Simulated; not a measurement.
Born–Oppenheimer molecular dynamics of a periodic cell of 15 atoms, V$_{2}$Cu$_{5}$Te$_{6}$Se$_{2}$ (host VCu3Te3Se, host structure R3m, one Cu atom removed), cell charge -1. It starts from an unrelaxed structure (largest force component 1.42 eV/Å).

Theory: DFT PBE, scalar-relativistic, plane waves, PAW. Settings: cutoff 420 eV, k mesh 1x1x1, fermi-dirac smearing 0.05 eV, no spin polarisation.

* ensemble: NVT, Nosé–Hoover chain
* time step: 3 fs
* steps asked: 140
* set temperature: 500 K
* thermostat: time constant 50 fs, chain length 5
* seed: 984075

Frames 15 fs apart, positions in Å, forces in eV/Å.

Velocities at 120.0 fs (Å/ps):

```
V 0.62 -0.48 0.78
Cu -4.60 3.56 -2.07
Cu 1.06 -2.56 -0.50
Cu 1.68 -1.10 3.53
Te -1.20 -0.58 -0.09
Te -0.45 -3.64 -1.96
Te 3.79 1.66 -0.81
Se -1.60 1.43 4.76
V 0.51 -1.15 1.55
Cu 3.18 6.24 2.56
Cu -0.54 4.54 1.76
Te -2.07 -2.99 -1.52
Te -1.30 2.11 -4.22
Te 0.66 -0.16 1.05
Se 1.16 -3.15 1.68
```

```xyz
15
Lattice="-4.1234 -2.3806 6.9080 4.1234 -2.3806 6.9080 0.0000 4.7613 6.9080" Properties=species:S:1:pos:R:3:forces:R:3 time_fs=120.0 energy_less_start_eV=0.585 T=645
V 0.304 0.142 0.107 -2.50 -1.40 0.05
Cu -2.213 -0.928 8.677 0.20 -0.80 0.22
Cu 2.048 -1.340 8.470 0.05 0.12 0.12
Cu 0.222 2.483 8.729 -0.35 0.16 -0.52
Te -0.077 2.621 6.111 1.08 -0.26 0.34
Te 2.229 -1.648 5.953 0.26 0.93 0.18
Te -1.925 -1.040 6.204 1.23 0.72 -1.05
Se 0.043 0.105 2.417 0.09 0.15 0.12
V -0.291 -0.124 10.329 1.46 0.89 -0.56
Cu -2.021 1.210 12.152 -0.09 0.05 -0.16
Cu -0.037 -2.273 12.176 -0.19 -1.64 -0.16
Te -0.055 -2.448 9.604 -0.84 -0.56 -0.68
Te -2.045 1.427 9.401 -0.46 0.21 0.57
Te 1.878 0.926 9.657 0.36 -0.13 0.17
Se -0.077 -0.112 12.540 -0.32 1.56 1.35
15
Lattice="-4.1234 -2.3806 6.9080 4.1234 -2.3806 6.9080 0.0000 4.7613 6.9080" Properties=species:S:1:pos:R:3:forces:R:3 time_fs=135.0 energy_less_start_eV=0.645 T=619
V 0.266 0.109 0.119 -1.24 -0.55 0.01
Cu -2.278 -0.889 8.650 0.34 -0.85 0.20
Cu 2.064 -1.376 8.465 -0.09 0.13 0.13
Cu 0.240 2.470 8.772 -0.56 0.29 -0.63
Te -0.085 2.611 6.113 1.39 -0.14 0.44
Te 2.225 -1.695 5.926 0.30 1.01 0.34
Te -1.861 -1.011 6.184 -0.05 0.09 -0.39
Se 0.020 0.128 2.487 0.14 0.02 -0.53
V -0.257 -0.124 10.338 0.66 0.54 -0.64
Cu -1.975 1.303 12.188 -0.19 -0.28 -0.18
Cu -0.048 -2.239 12.198 -0.12 -2.38 -0.45
Te -0.093 -2.496 9.576 -0.71 0.24 -0.24
Te -2.067 1.460 9.343 0.14 -0.01 0.99
Te 1.891 0.921 9.675 0.48 -0.34 0.17
Se -0.065 -0.133 12.583 -0.50 2.24 0.80
15
Lattice="-4.1234 -2.3806 6.9080 4.1234 -2.3806 6.9080 0.0000 4.7613 6.9080" Properties=species:S:1:pos:R:3:forces:R:3 time_fs=150.0 energy_less_start_eV=0.685 T=580
V 0.177 0.054 0.133 0.49 0.50 0.18
Cu -2.331 -0.878 8.629 0.48 -0.73 0.04
Cu 2.077 -1.408 8.464 -0.26 0.12 0.14
Cu 0.240 2.466 8.794 -0.58 0.26 -0.60
Te -0.069 2.598 6.122 1.38 -0.42 0.40
Te 2.225 -1.724 5.904 -0.12 1.02 0.28
Te -1.797 -0.979 6.158 -1.08 -0.28 0.23
Se 0.002 0.152 2.543 0.05 -0.18 -0.89
V -0.196 -0.102 10.322 -0.48 -0.06 0.04
Cu -1.936 1.386 12.217 -0.20 -0.52 -0.22
Cu -0.063 -2.280 12.206 0.01 -1.31 -0.42
Te -0.143 -2.540 9.544 -0.53 0.95 0.13
Te -2.086 1.493 9.303 0.58 -0.30 1.16
Te 1.913 0.912 9.694 0.80 -0.21 -0.03
Se -0.066 -0.097 12.646 -0.55 1.15 -0.45
15
Lattice="-4.1234 -2.3806 6.9080 4.1234 -2.3806 6.9080 0.0000 4.7613 6.9080" Properties=species:S:1:pos:R:3:forces:R:3 time_fs=165.0 energy_less_start_eV=0.914 T=436
V 0.108 0.018 0.154 1.45 0.91 0.24
Cu -2.367 -0.891 8.611 0.64 -0.46 -0.05
Cu 2.081 -1.435 8.468 -0.43 0.17 0.13
Cu 0.220 2.471 8.796 -0.35 0.10 -0.46
Te -0.031 2.578 6.138 1.28 -0.51 0.40
Te 2.224 -1.736 5.887 -0.51 0.89 0.20
Te -1.752 -0.953 6.136 -1.51 -0.25 0.54
Se -0.015 0.170 2.575 -0.04 -0.34 -0.98
V -0.155 -0.082 10.308 -1.19 -0.35 0.56
Cu -1.904 1.451 12.239 -0.25 -0.67 -0.27
Cu -0.077 -2.366 12.199 0.16 -0.14 -0.28
Te -0.201 -2.567 9.515 -0.37 1.35 0.36
Te -2.096 1.520 9.282 0.77 -0.60 1.18
Te 1.947 0.899 9.714 0.80 -0.06 -0.22
Se -0.082 -0.030 12.696 -0.47 -0.04 -1.36
15
Lattice="-4.1234 -2.3806 6.9080 4.1234 -2.3806 6.9080 0.0000 4.7613 6.9080" Properties=species:S:1:pos:R:3:forces:R:3 time_fs=180.0 energy_less_start_eV=0.938 T=418
V 0.097 0.020 0.183 1.31 0.65 -0.26
Cu -2.381 -0.920 8.591 0.78 -0.13 0.04
Cu 2.071 -1.456 8.476 -0.53 0.26 0.06
Cu 0.190 2.479 8.783 0.03 -0.07 -0.30
Te 0.028 2.551 6.160 1.20 -0.09 0.51
Te 2.214 -1.733 5.874 -0.39 0.56 0.40
Te -1.732 -0.930 6.123 -1.64 -0.10 0.65
Se -0.033 0.179 2.579 -0.05 -0.42 -0.86
V -0.162 -0.075 10.316 -0.84 -0.09 0.50
Cu -1.882 1.492 12.251 -0.42 -0.67 -0.34
Cu -0.086 -2.457 12.183 0.29 0.39 -0.22
Te -0.264 -2.571 9.493 -0.27 1.42 0.48
Te -2.093 1.536 9.281 0.71 -0.82 1.14
Te 1.993 0.885 9.729 0.08 -0.22 -0.21
Se -0.111 0.036 12.710 -0.26 -0.67 -1.58
15
Lattice="-4.1234 -2.3806 6.9080 4.1234 -2.3806 6.9080 0.0000 4.7613 6.9080" Properties=species:S:1:pos:R:3:forces:R:3 time_fs=195.0 energy_less_start_eV=0.729 T=541
V 0.140 0.048 0.200 0.44 0.12 -0.93
Cu -2.368 -0.953 8.573 0.83 0.18 0.31
Cu 2.042 -1.468 8.486 -0.51 0.34 -0.04
Cu 0.160 2.485 8.759 0.40 -0.14 -0.13
Te 0.108 2.522 6.192 1.09 0.42 0.54
Te 2.198 -1.721 5.868 0.04 0.17 0.70
Te -1.740 -0.909 6.121 -1.60 -0.01 0.54
Se -0.052 0.177 2.560 0.04 -0.38 -0.66
V -0.202 -0.072 10.344 0.03 0.30 -0.03
Cu -1.874 1.510 12.252 -0.67 -0.45 -0.42
Cu -0.085 -2.535 12.159 0.34 0.57 -0.21
Te -0.332 -2.552 9.478 -0.17 1.25 0.50
Te -2.078 1.539 9.300 0.45 -0.88 1.06
Te 2.041 0.867 9.741 -0.78 -0.48 -0.09
Se -0.146 0.084 12.682 0.08 -1.01 -1.15
15
Lattice="-4.1234 -2.3806 6.9080 4.1234 -2.3806 6.9080 0.0000 4.7613 6.9080" Properties=species:S:1:pos:R:3:forces:R:3 time_fs=210.0 energy_less_start_eV=0.441 T=698
V 0.201 0.082 0.180 -0.47 -0.31 -1.00
Cu -2.328 -0.981 8.566 0.63 0.39 0.62
Cu 1.997 -1.469 8.494 -0.37 0.37 -0.10
Cu 0.143 2.486 8.730 0.61 -0.10 0.13
Te 0.207 2.499 6.232 0.91 0.60 0.28
Te 2.183 -1.705 5.874 0.36 -0.07 0.78
Te -1.775 -0.889 6.127 -1.36 0.05 0.23
Se -0.070 0.164 2.522 0.17 -0.27 -0.58
V -0.242 -0.056 10.369 0.69 0.39 -0.84
Cu -1.888 1.514 12.238 -0.79 -0.13 -0.47
Cu -0.073 -2.595 12.128 0.26 0.63 -0.21
Te -0.403 -2.511 9.472 0.04 0.84 0.47
Te -2.055 1.527 9.337 0.10 -0.68 0.89
Te 2.076 0.841 9.752 -1.20 -0.57 -0.02
Se -0.179 0.105 12.623 0.43 -1.13 -0.18
15
Lattice="-4.1234 -2.3806 6.9080 4.1234 -2.3806 6.9080 0.0000 4.7613 6.9080" Properties=species:S:1:pos:R:3:forces:R:3 time_fs=225.0 energy_less_start_eV=0.142 T=808
V 0.243 0.103 0.121 -1.00 -0.46 -0.27
Cu -2.268 -0.995 8.578 0.03 0.56 0.61
Cu 1.940 -1.458 8.500 -0.21 0.31 -0.09
Cu 0.147 2.485 8.707 0.60 -0.02 0.46
Te 0.320 2.487 6.276 0.61 0.31 -0.20
Te 2.174 -1.691 5.892 0.42 -0.14 0.56
Te -1.832 -0.868 6.137 -0.89 0.13 -0.17
Se -0.083 0.145 2.469 0.26 -0.11 -0.61
V -0.255 -0.026 10.359 0.97 0.11 -1.20
Cu -1.928 1.513 12.208 -0.47 0.05 -0.52
Cu -0.053 -2.633 12.090 0.03 0.67 -0.19
Te -0.472 -2.458 9.473 0.49 0.17 0.43
Te -2.031 1.504 9.388 -0.29 -0.18 0.52
Te 2.091 0.806 9.761 -1.09 -0.41 -0.05
Se -0.200 0.096 12.560 0.55 -0.98 0.71
15
Lattice="-4.1234 -2.3806 6.9080 4.1234 -2.3806 6.9080 0.0000 4.7613 6.9080" Properties=species:S:1:pos:R:3:forces:R:3 time_fs=240.0 energy_less_start_eV=-0.017 T=764
V 0.244 0.105 0.055 -0.94 -0.40 0.63
Cu -2.211 -0.990 8.609 -0.86 0.81 0.16
Cu 1.879 -1.437 8.502 -0.08 0.15 -0.06
Cu 0.170 2.482 8.700 0.41 0.01 0.71
Te 0.436 2.480 6.314 0.22 -0.28 -0.56
Te 2.171 -1.680 5.918 0.16 -0.11 0.14
Te -1.900 -0.846 6.144 -0.33 0.22 -0.41
Se -0.089 0.123 2.403 0.24 0.04 -0.49
V -0.228 0.006 10.306 0.76 -0.37 -0.26
Cu -1.980 1.513 12.164 0.21 0.11 -0.55
Cu -0.033 -2.646 12.049 -0.28 0.74 -0.14
Te -0.529 -2.405 9.482 1.17 -0.75 0.41
Te -2.014 1.480 9.444 -0.63 0.49 -0.03
Te 2.088 0.766 9.770 -0.47 0.01 -0.18
Se -0.206 0.061 12.518 0.43 -0.68 0.64
15
Lattice="-4.1234 -2.3806 6.9080 4.1234 -2.3806 6.9080 0.0000 4.7613 6.9080" Properties=species:S:1:pos:R:3:forces:R:3 time_fs=255.0 energy_less_start_eV=0.034 T=604
V 0.209 0.090 0.018 -0.29 -0.31 0.89
Cu -2.187 -0.959 8.642 -1.39 0.90 -0.31
Cu 1.820 -1.413 8.502 0.00 -0.07 -0.07
Cu 0.203 2.480 8.716 0.21 -0.03 0.66
Te 0.545 2.469 6.340 -0.13 -0.76 -0.55
Te 2.171 -1.671 5.944 -0.33 -0.03 -0.32
Te -1.968 -0.822 6.144 0.07 0.20 -0.40
Se -0.088 0.105 2.331 0.12 0.18 0.00
V -0.175 0.021 10.248 -0.20 -0.75 1.00
Cu -2.021 1.517 12.105 0.74 0.21 -0.46
Cu -0.024 -2.634 12.007 -0.55 0.77 -0.01
Te -0.562 -2.369 9.496 1.53 -1.45 0.20
Te -2.007 1.466 9.495 -0.68 0.98 -0.50
Te 2.078 0.731 9.774 0.56 0.56 -0.33
Se -0.201 0.012 12.495 0.33 -0.40 0.20
15
Lattice="-4.1234 -2.3806 6.9080 4.1234 -2.3806 6.9080 0.0000 4.7613 6.9080" Properties=species:S:1:pos:R:3:forces:R:3 time_fs=270.0 energy_less_start_eV=0.046 T=528
V 0.165 0.064 0.018 0.50 -0.24 0.26
Cu -2.208 -0.902 8.664 -1.10 0.44 -0.41
Cu 1.766 -1.393 8.499 0.05 -0.25 -0.11
Cu 0.242 2.477 8.752 0.07 -0.14 0.38
Te 0.643 2.447 6.356 -0.32 -0.85 -0.29
Te 2.166 -1.663 5.963 -0.74 0.01 -0.62
Te -2.029 -0.797 6.138 0.26 0.09 -0.24
Se -0.084 0.093 2.266 -0.05 0.29 0.88
V -0.136 0.005 10.233 -1.12 -0.67 1.31
Cu -2.036 1.527 12.037 0.83 0.25 -0.06
Cu -0.033 -2.599 11.968 -0.67 0.69 0.22
Te -0.568 -2.358 9.512 1.13 -1.48 -0.39
Te -2.012 1.469 9.534 -0.38 1.11 -0.83
Te 2.078 0.708 9.773 1.24 0.91 -0.35
Se -0.187 -0.044 12.481 0.30 -0.16 0.24
15
Lattice="-4.1234 -2.3806 6.9080 4.1234 -2.3806 6.9080 0.0000 4.7613 6.9080" Properties=species:S:1:pos:R:3:forces:R:3 time_fs=285.0 energy_less_start_eV=-0.068 T=553
V 0.143 0.029 0.028 0.77 -0.09 -0.61
Cu -2.264 -0.834 8.671 -0.49 -0.24 -0.30
Cu 1.717 -1.382 8.494 0.09 -0.26 -0.11
Cu 0.281 2.469 8.799 0.01 -0.24 0.08
Te 0.732 2.412 6.366 -0.34 -0.60 -0.04
Te 2.149 -1.656 5.971 -0.70 -0.09 -0.63
Te -2.084 -0.772 6.128 0.35 -0.03 -0.09
Se -0.082 0.089 2.227 -0.16 0.30 1.59
V -0.140 -0.036 10.269 -0.80 -0.07 0.40
Cu -2.022 1.545 11.972 0.62 0.15 0.62
Cu -0.064 -2.542 11.938 -0.65 0.45 0.50
Te -0.556 -2.373 9.520 0.36 -1.10 -1.04
Te -2.023 1.489 9.557 -0.03 1.01 -1.09
Te 2.097 0.699 9.767 0.71 0.73 -0.15
Se -0.165 -0.102 12.475 0.26 0.07 0.87
```

Of the whole run (420 fs, mean temperature of the second half 533 K): The conserved energy stayed within 0.16 meV per atom of its start (net change 0.0059 meV per atom), so the integration is sound. A run of 0.42 ps of so small a system gives no equilibrium averages. Limits of this set-up: coarse k mesh, magnetic elements without spin, charged cell in a uniform background, uncorrected.

Run time: 12 min on 1 thread of Intel(R) Xeon(R) Platinum 8259CL CPU @ 2.50GHz (Skylake/Cascade Lake), on a shared host, peak memory 0.76 GiB.
